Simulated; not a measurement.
# PBE/6-31G(d) (spherical functions) run of C2HClF4 (1,1,1,2-tetrafluorochloroethane)

Aim: the vertical singlet–triplet gap of C2HClF4 (1,1,1,2-tetrafluorochloroethane) at PBE/6-31G* (spherical functions), from 2 runs. 

Program for the calculation: unnamed code.

53 further runs of the same task are left out: 53 set aside as unsound or not needed. Runs told in other sessions of the task aren't counted.

## Step 1: The system as given

The species is C2HClF4 (8 atoms), meant as a singlet with charge 0. SMILES: `FC(Cl)C(F)(F)F`. The shape is that of a PBE0-D4/def2-TZVP optimisation.

Bond lengths: F1–C2 1.349 Å, C2–Cl3 1.755 Å, C2–C4 1.533 Å, C4–F5 1.330 Å, C4–F6 1.325 Å, C4–F7 1.333 Å, C2–H8 1.091 Å. Some angles: F1–C2–Cl3 110.5°, F1–C2–C4 108.4°, Cl3–C2–C4 110.8°, C2–C4–F5 110.2°, C2–C4–F6 112.1°, C2–C4–F7 108.9°, F5–C4–F6 109.0°, F5–C4–F7 108.2°, F6–C4–F7 108.4°, F1–C2–H8 109.6°.

## Step 2: A single-point energy at PBE/6-31G(d) (spherical functions)

Contents of run.yaml:

```yaml
crystal:
  periodic: [false, false, false]
  atoms:
    - {symbol: F, position_ang: [-1.009760, -0.997300, 1.034070]}
    - {symbol: C, position_ang: [-0.026700, -0.752310, 0.143750]}
    - {symbol: Cl, position_ang: [1.532940, -1.198140, 0.813200]}
    - {symbol: C, position_ang: [-0.058240, 0.737850, -0.214790]}
    - {symbol: F, position_ang: [0.860470, 1.007860, -1.137810]}
    - {symbol: F, position_ang: [0.152480, 1.509050, 0.841250]}
    - {symbol: F, position_ang: [-1.256040, 1.034230, -0.720280]}
    - {symbol: H, position_ang: [-0.195140, -1.341240, -0.759390]}
basis:
  gaussian:
    orbitals: 6-31G_st_-spherical.json
hamiltonian:
  xc: pbe
accuracy: high
output: {orbitals: {seedname: orbitals}}
```

The basis set 6-31G* is read from a file made from the Basis Set Exchange's data (not shown).

Run with:

```sh
dft run run.yaml --threads 1 --pin off --max-ram 3480MiB --events-out events.jsonl --progress --plain --runs-dir runs
```

The program printed:

```text
Warning: RAYON_NUM_THREADS=1 ignored (pool sized by the plan → 1); use --threads N
Functional definition: PBE
  name "PBE"
  parameter kappa = 0.804
  parameter beta = 0.06672455060314922
  exchange = pbe_x(kappa = kappa, mu = beta*pi^2/3)
  correlation = pbe_c(beta = beta)
2392 factors; integrals over basis functions are off by at most 4.2e-9 eV
mean field evaluation 1: about -25459.2325 eV, gradient 3.9e1 eV
mean field evaluation 2: about -25456.3263 eV, gradient 6.0e1 eV
mean field evaluation 4: about -25461.4610 eV, gradient 2.4e0 eV
mean field evaluation 8: about -25461.4516 eV, gradient 4.0e-2 eV
mean field evaluation 16: about -25461.4516 eV, gradient 9.9e-6 eV
mean field -25461.45156666 eV, -935.6910866829 hartree, gradient 6.3e-8 eV, S^2 0.000000; 0 other end points of the search recorded, 0 dependent functions left out
reference -25461.45156852 eV, -935.6910867514 hartree; 33, 33 occupied and 71, 71 virtual orbitals, 2392 factors
Total energy: -25461.45156852 eV, -935.6910867514 hartree
```

Run time: 6.6 s. Hardware: 1 thread of Intel Xeon Platinum 8488C (Sapphire Rapids), shared host; peak memory 0.32 GiB.

## Step 3: The triplet

run.yaml: that of step 2 with these lines changed.

```diff
@@ -14,2 +14,5 @@
     orbitals: 6-31G_st_-spherical.json
+magnetization:
+  spin_polarized: true
+  initial_magnetization: 2
 hamiltonian:
@@ -17,2 +20,3 @@
 accuracy: high
-output: {orbitals: {seedname: orbitals}}
+output:
+  orbitals: {seedname: orbitals}
```

The basis set 6-31G* is read from a file made from the Basis Set Exchange's data (not shown).

Run with:

```sh
dft run run.yaml --threads 1 --pin off --max-ram 3480MiB --events-out events.jsonl --progress --plain --runs-dir runs
```

The program printed, shortened:

```text
Warning: RAYON_NUM_THREADS=1 ignored (pool sized by the plan → 1); use --threads N
[... 6 set-up lines as earlier in the session ...]
2391 factors; integrals over basis functions are off by at most 4.2e-9 eV
mean field evaluation 1: about -25451.1212 eV, gradient 3.1e1 eV
mean field evaluation 2: about -25439.6680 eV, gradient 5.9e1 eV
mean field evaluation 4: about -25454.5426 eV, gradient 3.9e0 eV
mean field evaluation 8: about -25454.6103 eV, gradient 3.0e-1 eV
mean field evaluation 16: about -25454.5916 eV, gradient 1.0e-3 eV
mean field evaluation 32: about -25453.7212 eV, gradient 7.1e0 eV
mean field -25454.59162899 eV, -935.4389886235 hartree, gradient 6.9e-8 eV, S^2 2.001637; 6 other end points of the search recorded, 0 dependent functions left out
reference -25454.59163091 eV, -935.4389886939 hartree; 34, 32 occupied and 70, 72 virtual orbitals, 2391 factors
Total energy: -25454.59163091 eV, -935.4389886939 hartree
```

Run time: 14 s. Hardware: 1 thread of Intel Xeon Platinum 8488C (Sapphire Rapids), shared host; peak memory 0.41 GiB.

## Step 4: What came out

Level: PBE/6-31G* (spherical functions).

```
                                        quantity          value
                           singlet: total energy  -935.69109 Eh
                            singlet: HOMO energy       -7.64 eV
                            singlet: LUMO energy       -0.60 eV
                          singlet: HOMO–LUMO gap        7.05 eV
                           triplet: total energy  -935.43899 Eh
     triplet: HOMO energy (highest over α and β)       -0.80 eV
                                   triplet: ⟨S²⟩          2.002
vertical energy of the triplet above the singlet       6.860 eV
```

**Reading.** At this shape the triplet lies 6.86 eV (662 kJ/mol) above the singlet.
